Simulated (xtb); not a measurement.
# A workflow on triplet C2H5NOSi

Aim: a structure relaxation (triplet C2H5NOSi, GFN1-xTB), then the harmonic vibrations (triplet C2H5NOSi, GFN1-xTB) of C2H5NOSi. 

The calculation is run with xtb 6.7.1.

5 further runs of the same task are left out: 5 set aside as unsound or not needed.

## Step 1: The system as given

C2H5NOSi has 10 atoms, charge 0, and is taken as a triplet. SMILES of the parent species: `OC1N=C1[SiH3]`. Geometry: a rough force-field guess. This is one conformer, not always the lowest. That shape belongs to the parent species and isn't relaxed for this state. The run starts from this shape.

Bond lengths: O1–C2 1.361 Å, C2–N3 1.508 Å, C2–C4 1.423 Å, N3–C4 1.338 Å, C4–Si5 1.714 Å, O1–H6 0.993 Å, C2–H7 1.106 Å, Si5–H8 1.455 Å, Si5–H9 1.492 Å, Si5–H10 1.481 Å. Some angles: O1–C2–N3 110.5°, O1–C2–C4 118.2°, N3–C2–C4 54.2°, C2–N3–C4 59.6°, C2–C4–N3 66.1°, C2–C4–Si5 149.9°, N3–C4–Si5 143.2°, O1–C2–H7 121.4°, N3–C2–H7 116.3°, C4–C2–H7 117.0°.

## Step 2: A structure relaxation at GFN1-xTB (run 1)

Input file .CHRG:

```
0
```

Input file .UHF:

```
2
```

Input file struc.tmol:

```
$coord
     -2.702119385602      3.116536324733      0.375866526188  o
     -0.824109562949      1.874608315629      1.618172480517  c
     -1.672218647681     -0.746252846615      2.351197244259  n
      0.092218634882     -0.425377350653      0.567862700450  c
      1.810735572616     -1.986291129594     -1.690926936315  si
     -4.403628788215      2.539224993660      0.919351759630  h
      0.419708172279      2.859911517009      2.978397345023  h
      0.456179886485     -2.738969045033     -3.961432875053  h
      3.081198446202     -4.254151451758     -0.599232154119  h
      3.899071912940     -0.335804332346     -2.553964857432  h
$end
```

Started as:

```sh
$ xtb struc.tmol --opt vtight --gfn 1 --json --parallel 1 > run.log 2> xtb.err
```

Log:

```text
* xtb version 6.7.1
[...]
          :  # basis functions                  36          :
[...]
          :  # electrons                        28          :
[...]
          :  Hamiltonian                  GFN1-xTB          :
[...]
          :  net charge                          0          :
          :  unpaired electrons                  2          :
[...]
   *** convergence criteria satisfied after 12 iterations ***
[...]
   *** GEOMETRY OPTIMIZATION CONVERGED AFTER 26 ITERATIONS ***
[...]
   *** convergence criteria satisfied after 3 iterations ***
[...]
         ::                     SUMMARY                     ::
         :::::::::::::::::::::::::::::::::::::::::::::::::::::
         :: total energy             -16.501777333753 Eh    ::
         :: gradient norm              0.000075761983 Eh/a0 ::
         :: HOMO-LUMO gap              3.241090928583 eV    ::
         ::.................................................::
         :: SCC energy               -16.644665300703 Eh    ::
         :: -> electrostatic           0.055516590668 Eh    ::
         :: repulsion energy           0.146015943956 Eh    ::
         :: dispersion energy         -0.003127977006 Eh    ::
         :: halogen bond corr.         0.000000000000 Eh    ::
         :: add. restraining           0.000000000000 Eh    ::
         :: total charge              -0.000000000000 e     ::
         :::::::::::::::::::::::::::::::::::::::::::::::::::::
[...]
        15        1.0000           -0.3246817              -8.8350 (HOMO)
        16                         -0.2055738              -5.5939 (LUMO)
[...]
     #   Z sym  total        # sym  WBO       # sym  WBO       # sym  WBO
 ---------------------------------------------------------------------------
     1   8 o    2.110 --     2 c    1.107     6 h    0.841
     2   6 c    3.814 --     1 o    1.107     3 n    1.074     7 h    0.957
                             4 c    0.620
     3   7 n    2.825 --     4 c    1.462     2 c    1.074     5 si   0.132
     4   6 c    3.527 --     3 n    1.462     5 si   1.309     2 c    0.620
     5  14 si   4.268 --     4 c    1.309     8 h    0.928    10 h    0.926
                             9 h    0.913     3 n    0.132
     6   1 h    0.878 --     1 o    0.841
     7   1 h    1.013 --     2 c    0.957
     8   1 h    0.990 --     5 si   0.928
     9   1 h    0.991 --     5 si   0.913
    10   1 h    0.989 --     5 si   0.926
 ---------------------------------------------------------------------------
[...]
          | TOTAL ENERGY              -16.501777333753 Eh   |
          | GRADIENT NORM               0.000075761983 Eh/α |
          | HOMO-LUMO GAP               3.241090928583 eV   |
           -------------------------------------------------
[...]
```

Standard error:

```text
normal termination of xtb
```

It took 0.17 s on 1 thread of AMD EPYC 9R45 (Zen 5), shared host.

Step by step:

```csv
step,energy from the first frame kept (eV)
0,0.0000
2,-0.8053
4,-0.8943
6,-0.9363
8,-0.9533
10,-0.9611
12,-0.9629
14,-0.9643
16,-0.9649
18,-0.9651
20,-0.9653
22,-0.9654
24,-0.9654
25,-0.9654
```

After the run. Bond lengths: O1–C2 1.342 Å, C2–N3 1.382 Å, C2–C4 1.619 Å, N3–C4 1.338 Å, C4–Si5 1.800 Å, O1–H6 0.971 Å, C2–H7 1.089 Å, Si5–H8 1.458 Å, Si5–H9 1.451 Å, Si5–H10 1.452 Å. Some angles: O1–C2–N3 119.9°, O1–C2–C4 120.0°, N3–C2–C4 52.2°, C2–N3–C4 73.1°, C2–C4–N3 54.7°, C2–C4–Si5 141.8°, N3–C4–Si5 160.1°, O1–C2–H7 112.5°, N3–C2–H7 123.0°, C4–C2–H7 116.3°.

## Step 3: Multiplicity 3: the harmonic vibrations at GFN1-xTB (run 2)

Input file detailed.inp:

```
$chrg 0
$spin 2
$end
```

Input file coord:

```
$coord
     -2.897573758672      3.029778998351      0.565708412668  o
     -0.992200701735      1.985346266532      1.875080747160  c
     -1.273032901115     -0.397711760189      2.906625546809  n
      0.269229280975     -0.633455094236      0.917745492425  c
      1.854596115969     -2.016148802363     -1.755272110859  si
     -4.150518871083      1.756991761632      0.148683651486  h
      0.299691666104      3.392455236189      2.642309553758  h
      0.324825023562     -2.428770501675     -4.009035076132  h
      2.791087691550     -4.432258139004     -0.857557715355  h
      3.930894900879     -0.352774072945     -2.429016166071  h
$end
```

Started as:

```sh
$ xtb coord --json --hess --gfn 1 -I detailed.inp -P 1 > xtb.out 2> xtb.err
```

Log, cut to the lines that bear on the results:

```text
* xtb version 6.7.1
[...]
          :  # basis functions                  36          :
[...]
          :  # electrons                        28          :
[...]
          :  Hamiltonian                  GFN1-xTB          :
[...]
          :  net charge                          0          :
          :  unpaired electrons                  2          :
[...]
   *** convergence criteria satisfied after 11 iterations ***
[...]
         ::                     SUMMARY                     ::
         :::::::::::::::::::::::::::::::::::::::::::::::::::::
         :: total energy             -16.501777334010 Eh    ::
         :: gradient norm              0.000073354219 Eh/a0 ::
         :: HOMO-LUMO gap              3.241106805116 eV    ::
         ::.................................................::
         :: SCC energy               -16.644666035503 Eh    ::
         :: -> electrostatic           0.055516851676 Eh    ::
         :: repulsion energy           0.146016679445 Eh    ::
         :: dispersion energy         -0.003127977952 Eh    ::
         :: halogen bond corr.         0.000000000000 Eh    ::
         :: add. restraining           0.000000000000 Eh    ::
         :: total charge              -0.000000000000 e     ::
         :::::::::::::::::::::::::::::::::::::::::::::::::::::
[...]
        15        1.0000           -0.3246819              -8.8350 (HOMO)
        16                         -0.2055736              -5.5939 (LUMO)
[...]
 projected vibrational frequencies (cm⁻¹)
eigval :       -0.00    -0.00    -0.00     0.00     0.00     0.00
eigval :       79.49    95.41   151.05   287.60   448.39   508.14
eigval :      513.22   521.28   593.65   741.93   798.42   851.72
eigval :      854.46   882.98  1035.49  1151.80  1237.85  1337.97
eigval :     1564.13  2169.70  2209.92  2217.38  3045.90  3562.26
 reduced masses (amu)
   1: 20.11   2: 20.40   3: 15.11   4: 14.39   5: 18.45   6: 14.04   7:  4.98   8: 12.59
   9: 10.26  10: 10.08  11: 11.42  12:  9.27  13:  5.38  14:  7.29  15:  9.13  16: 14.55
[...]
          | TOTAL ENERGY              -16.501777334015 Eh   |
          | TOTAL ENTHALPY            -16.432699772687 Eh   |
          | TOTAL FREE ENERGY         -16.471377033030 Eh   |
          | GRADIENT NORM               0.000073315110 Eh/α |
[...]
```

Standard error:

```text
normal termination of xtb
```

It also wrote vibspectrum:

```text
$vibrational spectrum
#  mode     symmetry     wave number   IR intensity    selection rules
#                         cm**(-1)      (km*mol⁻¹)        IR
     1                      -0.00         0.00000          -
     2                      -0.00         0.00000          -
     3                      -0.00         0.00000          -
     4                       0.00         0.00000          -
     5                       0.00         0.00000          -
     6                       0.00         0.00000          -
     7        a             79.49         0.43418         YES
     8        a             95.41         0.78367         YES
     9        a            151.05         0.27569         YES
    10        a            287.60        12.52664         YES
    11        a            448.39        17.54240         YES
    12        a            508.14        22.59946         YES
    13        a            513.22       175.02106         YES
    14        a            521.28       182.00486         YES
    15        a            593.65       197.63722         YES
    16        a            741.93       106.53880         YES
    17        a            798.42       275.52354         YES
    18        a            851.72       495.66555         YES
    19        a            854.46        20.96263         YES
    20        a            882.98       188.84819         YES
    21        a           1035.49       123.87207         YES
    22        a           1151.80        90.54696         YES
    23        a           1237.85       209.03376         YES
    24        a           1337.97       240.38758         YES
    25        a           1564.13        70.20424         YES
    26        a           2169.70       289.83039         YES
    27        a           2209.92        95.53048         YES
    28        a           2217.38       263.94480         YES
    29        a           3045.90        10.70094         YES
    30        a           3562.26        65.60655         YES
$end
```

It took 0.35 s on 1 thread of AMD EPYC 9R45 (Zen 5), shared host.

## Step 4: What came out

| quantity | value |
| --- | --- |
| run 1, GFN1-xTB: total energy at the end | -16.50178 Eh |
| run 1, GFN1-xTB: dipole moment | 1.67 D |
| run 1, GFN1-xTB: HOMO energy (partly filled) | -8.84 eV |
| run 1, GFN1-xTB: LUMO energy | -5.59 eV |
| run 1, GFN1-xTB: dispersion energy | -8.21 kJ/mol |
| multiplicity 3: total energy | -16.50178 Eh |
| multiplicity 3: dipole moment | 1.67 D |
| multiplicity 3: HOMO energy (partly filled) | -8.84 eV |
| multiplicity 3: LUMO energy | -5.59 eV |
| multiplicity 3: dispersion energy | -8.21 kJ/mol |
| multiplicity 3: lowest harmonic wavenumber | 79 cm⁻¹ |
| multiplicity 3: highest harmonic wavenumber | 3562 cm⁻¹ |
| multiplicity 3: zero-point energy | 160.7 kJ/mol |

The optimisation (run 1, GFN1-xTB) took 26 steps and changed the energy by -0.965 eV. Mulliken charges (run 1, GFN1-xTB) run from -0.49 on O1 to +0.41 on C2. All 24 modes (multiplicity 3) are real, so the shape is a minimum at this level.
